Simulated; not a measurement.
# Zn3CdSe4: from a guess to a relaxed structure

The task: take a trial cell of Zn3CdSe4 to zero force and stress.

Computed with an electronic-structure code (DFT PBE, scalar-relativistic, plane waves, PAW, unless a step's input says otherwise).

### 1 The system as given

It takes space group I-42m (No. 121, tetragonal). Conventional cell: a = 5.657 Å, b = 5.657 Å, c = 11.313 Å, α = 90.00°, β = 90.00°, γ = 90.00°. Zn (site symmetry -42m) is surrounded by 4 Se at 2.45 Å. Zn (site symmetry -4) has 4 Se at 2.45 Å as nearest neighbours. Cd (site symmetry -42m) is surrounded by 4 Se at 2.45 Å. Se (site symmetry m) has 3 Zn at 2.45 Å and 1 Cd at 2.45 Å as nearest neighbours.

Coordinates:

```xyz
8
Lattice="-2.8283 2.8283 5.6567 2.8283 -2.8283 5.6567 2.8283 2.8283 -5.6567" Properties=species:S:1:pos:R:3 pbc="T T T"
Zn    0.0000    0.0000    0.0000
Zn    2.8283    0.0000    2.8283
Zn    0.0000    2.8283    2.8283
Cd    0.0000    0.0000    5.6567
Se    1.4142    1.4142   -1.4142
Se    1.4142   -1.4142    7.0708
Se    1.4142    1.4142    4.2425
Se   -1.4142    1.4142    7.0708
```

The start is an ordering of an alloy on its end members' structure types: elements ordered on the sites of the ZnSe type, Zn/Cd on Zn (I-42m, No. 121).

### 2 Probe: one point on a coarse mesh

File input.yaml:

```yaml
crystal:
  lattice:
    - [-2.82832553, 2.82832553, 5.65665106]
    - [2.82832553, -2.82832553, 5.65665106]
    - [2.82832553, 2.82832553, -5.65665106]
  atoms:
    - { symbol: Zn, position: [0.0, 0.0, 0.0] }
    - { symbol: Zn, position: [0.25, 0.75, 0.5] }
    - { symbol: Zn, position: [0.75, 0.25, 0.5] }
    - { symbol: Cd, position: [0.5, 0.5, 0.0] }
    - { symbol: Se, position: [0.125, 0.125, 0.5] }
    - { symbol: Se, position: [0.375, 0.875, 0.0] }
    - { symbol: Se, position: [0.625, 0.625, 0.5] }
    - { symbol: Se, position: [0.875, 0.375, 0.0] }
basis:
  ecutwfc: 420
kpoints:
  mp_grid: { grid: [4, 4, 4] }
hamiltonian:
  xc: pbe
scf:
  occupations: { method: gaussian, width: 0.1 }
  lower_state_search: "off"
output:
  forces: true
  stress: true
  eigenvalues: true
```

Started as:

```
$ dft run input.yaml --threads 1 --pin off --max-ram 2560MiB --backend cpu --events-out ev --progress --plain --runs-dir out
```

Standard output:

```text
Warning: RAYON_NUM_THREADS=1 ignored (pool sized by the plan → 1); use --threads N
Engine: dft, aarch64-unknown-linux-gnu
Pseudopotentials: kind: paw
Pseudopotential: Zn, paw, valence charge 12, recommended cutoff 420 eV (normal), Zn.paw
Pseudopotential: Cd, paw, valence charge 20, recommended cutoff 420 eV (normal), Cd.paw
Pseudopotential: Se, paw, valence charge 16, recommended cutoff 420 eV (normal), Se.paw
Functional definition: PBE
  parameter kappa = 0.804
  parameter beta = 0.06672455060314922
  exchange = pbe_x(kappa = kappa, mu = beta*pi^2/3)
  correlation = pbe_c(beta = beta)
Crystal: 8 atoms, lattice volume = 181.000 Å³
Basis set: ecut = 420 eV, 3571 PW (Γ), exchange–correlation on 96×96×96 points (8 copies of the dense FFT grid, shifted against one another)
Bands: 72, of which v1, the nominal top of the filled ones, is band 60 counted from 1 (59 counted from 0)
Symmetry: 8 space group operations
Space group: I-42m (ITA 121), of the structure as read, at distance tolerance 5.7e-5 Å
k-points: 13 of 64 (time reversal used)
Non-local potential: Zn, projectors of the file, l = 0: 2, l = 1: 2, l = 2: 3, l = 3: 1
Non-local potential: Cd, projectors of the file, l = 0: 3, l = 1: 2, l = 2: 2, l = 3: 1
Non-local potential: Se, projectors of the file, l = 0: 2, l = 1: 2, l = 2: 3, l = 3: 1
PAW form: soft (Blöchl's): semilocal exchange-correlation on the pseudo side does not see the compensation charge
PAW one-centre angular grid: Zn, 590 points (default); XC on 64 Gauss nodes
PAW one-centre angular grid: Cd, 590 points (default); XC on 64 Gauss nodes
PAW one-centre angular grid: Se, 590 points (default); XC on 64 Gauss nodes
Initial density: superposition of atomic densities (neutral atoms: chi_scale 0, normalization atom), corrected by the library's trained network
Initial wavefunctions: pseudopotential atomic-orbital guess
Functional: x = pbe(κ = 0.804, μ = 0.2195149727645171), c = pbe(β = 0.06672455060314922)
SCF iter   1: F=—  HF=-40092.585155 eV  |F-HF|=—  |Δ(HF+E_count)|=         —  Δρ=6.91e-4  dr2=1.13e-3  ethr=1.77e-3  ⟨swp⟩=6.0  Hψ=3270  notcnv=0  defer=3
preconditioner: auto → Resta (q_TF=auto, 2.548 Å⁻¹)  ε∞=5.2  [insulator: Δε(μ)=1.241 eV  Ē_g=11.474 eV  σ=0.100 eV  W_gap=1.00  n_scr=60 (ndim 8)  ℏωp=23.4 eV  f_vac=0.124  D(μ)=0.00/eV (n_scr^D=0)  ε∞_Penn≈5.2]
SCF iter   2: F=—  HF=-40092.587704 eV  |F-HF|=—  |Δ(HF+E_count)|=   2.55e-3  Δρ=5.34e-4  dr2=5.92e-4  ethr=9.41e-7  ⟨swp⟩=2.1  Hψ=1860  notcnv=0  defer=5
SCF iter   3: F=—  HF=-40092.587627 eV  |F-HF|=—  |Δ(HF+E_count)|=   7.63e-5  Δρ=2.05e-4  dr2=1.11e-4  ethr=4.93e-7  ⟨swp⟩=2.0  Hψ=1293  notcnv=0
automatic band count: iteration 3 solves 69 bands in place of 72: the levels show a gap, and the empty bands left out lie too high to hold charge; the band table lists the bands solved (type scf.n_extra_bands for more)
SCF iter   4: F=—  HF=-40092.587640 eV  |F-HF|=—  |Δ(HF+E_count)|=   1.20e-5  Δρ=1.04e-4  dr2=1.45e-5  ethr=9.23e-8  ⟨swp⟩=2.0  Hψ=1327  notcnv=0
SCF iter   5: F=—  HF=-40092.587625 eV  |F-HF|=—  |Δ(HF+E_count)|=   1.47e-5  Δρ=5.17e-5  dr2=4.11e-6  ethr=1.21e-8  ⟨swp⟩=2.0  Hψ=1626  notcnv=0
SCF iter   6: F=—  HF=-40092.587629 eV  |F-HF|=—  |Δ(HF+E_count)|=   4.56e-6  Δρ=2.42e-5  dr2=1.02e-6  ethr=3.43e-9  ⟨swp⟩=2.0  Hψ=1327  notcnv=0
SCF iter   7: F=-40092.587630 eV  HF=-40092.587630 eV  |F-HF|=5.47e-8  |Δ(HF+E_count)|=   5.74e-7  Δρ=6.46e-6  dr2=6.50e-8  ethr=8.33e-11  ⟨swp⟩=6.5  Hψ=4290  notcnv=0
SCF 1 converged in 7 iterations: F = -40092.587630 eV  dr2 = 6.50e-8
SCF converged after 7 iterations
Free energy (F): -40092.587630 eV
Harris-Foulkes:  -40092.587630 eV  (|F-HF|=5.47e-8)
Internal energy: -40092.587630 eV  (E = F + TS)
E sigma→0 (E₀):  -40092.587630 eV
Fermi energy:    8.543029 eV
--- Per-component energies (eV) ---
  E_band       = -1949.020551
  E_kinetic    = 1381.179240
  E_local      = -19256.224016  (includes V_loc(G=0)·N_el)
  E_nonlocal   = -508.396725
  E_hartree    = 9031.023191
  E_xc         = -1009.193898
  E_vxc        = -775.759606  (∫ρ·V_xc dr)
  E_paw        = -17210.829157  (= ΣΔE_a)
  E_vpaw       = -851.862659  (= ΣTr[D̂ρ^β])
  E_aug_tail   = -0.003352  (compensation charges beyond the density's cutoff)
  E_ewald      = -12520.142912
  E_smearing   = -0.000000  (= −TS)
  E_closure    = -0.000000  (closes the sum)
  Σ components = -40092.587630   (vs F -40092.587630, Δ=0.00e0)
--- Forces (eV/Å), atoms counted from 1 ---
  atom   1  Zn    -0.00000000     0.00000000     0.00000000
  atom   2  Zn    -0.00000000    -0.00000000     0.00000000
  atom   3  Zn    -0.00000000    -0.00000000     0.00000000
  atom   4  Cd    -0.00000000     0.00000000     0.00000000
  atom   5  Se    -0.96331835    -0.96331835    -0.94118813
  atom   6  Se     0.96331835    -0.96331835     0.94118813
  atom   7  Se     0.96331835     0.96331835    -0.94118813
  atom   8  Se    -0.96331835     0.96331835     0.94118813
  max |Σ_I F_I| component: 3.33e-16 eV/Å
--- Stress (GPa, compression-positive) ---
        7.585503       0.000000       0.000000
        0.000000       7.585503       0.000000
        0.000000      -0.000000       7.574891
  P = ⅓ Tr σ = 7.5820 GPa (75.820 kbar)
--- Band table (eV; the first three rows and the last of 13) ---
  k-point 0: bands = ["-94.0848", "-55.1623", "-55.1623", "-55.1615", "-39.0505", "-39.0502", "-39.0501", "-39.0501", "-39.0467", "-39.0467", "-39.0466", "-39.0466", "-39.0459", "-39.0458", "-39.0455", "-39.0455", "-39.0421", "-39.0420", "-39.0419", "-39.0419", "-39.0419", "-39.0419", "-39.0419", "-39.0417", "-5.5893", "-4.6080", "-4.6066", "-4.6066", "-0.2298", "-0.2126", "-0.2126", "-0.2119", "-0.2018", "1.3142", "1.3396", "1.3396", "1.3735", "1.4638", "1.4904", "1.4904", "1.4956", "1.5880", "1.6149", "1.6249", "1.6614", "1.7530", "1.8621", "1.8621", "3.0356", "3.0642", "3.1174", "5.0218", "5.0502", "5.0657", "5.0657", "5.5744", "5.5744", "7.9147", "7.9152", "7.9152", "9.1623", "10.8053", "11.4451", "13.2938", "13.2992", "13.2992", "13.7115", "13.7125", "13.7125"]
  k-point 1: bands = ["-94.0848", "-55.1623", "-55.1623", "-55.1615", "-39.0504", "-39.0502", "-39.0501", "-39.0501", "-39.0467", "-39.0467", "-39.0466", "-39.0466", "-39.0458", "-39.0457", "-39.0456", "-39.0456", "-39.0420", "-39.0420", "-39.0419", "-39.0419", "-39.0419", "-39.0419", "-39.0419", "-39.0418", "-5.3446", "-4.7427", "-4.7219", "-4.6278", "-0.2905", "-0.2216", "-0.2203", "-0.1844", "-0.1745", "1.3016", "1.3301", "1.3383", "1.4114", "1.4334", "1.4381", "1.5227", "1.5445", "1.6103", "1.6124", "1.6363", "1.6375", "1.7675", "1.7862", "1.8296", "2.8334", "2.8686", "3.0582", "4.6669", "5.3650", "5.4196", "5.6544", "5.9871", "6.3255", "6.3696", "6.9830", "7.6956", "10.9426", "11.4751", "12.0283", "12.3576", "13.3418", "13.3470", "13.4568", "13.5966", "14.1336"]
  k-point 2: bands = ["-94.0848", "-55.1623", "-55.1623", "-55.1615", "-39.0504", "-39.0502", "-39.0502", "-39.0502", "-39.0467", "-39.0467", "-39.0467", "-39.0466", "-39.0458", "-39.0457", "-39.0456", "-39.0456", "-39.0420", "-39.0420", "-39.0419", "-39.0419", "-39.0419", "-39.0418", "-39.0418", "-39.0418", "-4.8815", "-4.8762", "-4.8698", "-4.8093", "-0.2941", "-0.2435", "-0.2201", "-0.1664", "-0.1558", "1.3508", "1.3517", "1.3529", "1.4015", "1.4055", "1.4484", "1.5230", "1.5879", "1.6027", "1.6320", "1.6376", "1.6393", "1.6733", "1.7123", "1.7565", "2.4849", "2.5119", "3.6573", "3.6577", "5.1835", "5.3159", "6.8495", "6.8510", "6.9405", "7.0330", "7.0459", "7.0616", "10.3214", "10.6034", "11.9220", "12.3324", "14.0580", "14.1995", "14.2220", "14.2264", "14.3387"]
  k-point 12: bands = ["-94.0848", "-55.1623", "-55.1623", "-55.1615", "-39.0506", "-39.0501", "-39.0501", "-39.0501", "-39.0470", "-39.0466", "-39.0466", "-39.0464", "-39.0460", "-39.0457", "-39.0455", "-39.0455", "-39.0420", "-39.0420", "-39.0420", "-39.0420", "-39.0418", "-39.0418", "-39.0418", "-39.0418", "-5.1442", "-5.1124", "-4.6079", "-4.6079", "-0.3709", "-0.2310", "-0.2242", "-0.2242", "-0.1956", "1.2432", "1.3595", "1.3595", "1.3657", "1.3711", "1.4468", "1.4700", "1.4700", "1.5097", "1.5896", "1.6546", "1.6554", "1.6738", "1.7421", "1.7421", "3.0274", "3.0466", "4.9943", "5.0152", "5.5336", "5.5716", "5.5716", "5.6302", "6.4947", "6.4947", "6.6711", "6.6711", "10.8050", "10.8050", "11.3112", "11.4634", "11.7067", "11.7248", "11.9095", "12.2847", "15.8203"]
```

Wall time 12 s (1 thread of Arm Neoverse V2, shared host); peak memory 0.48 GiB.

The probe gives pressure 7.6 GPa, largest force 1.66 eV/Å, gap on this mesh 1.25 eV. A cheap, loose relaxation comes first.

[end of part 1 of 3]
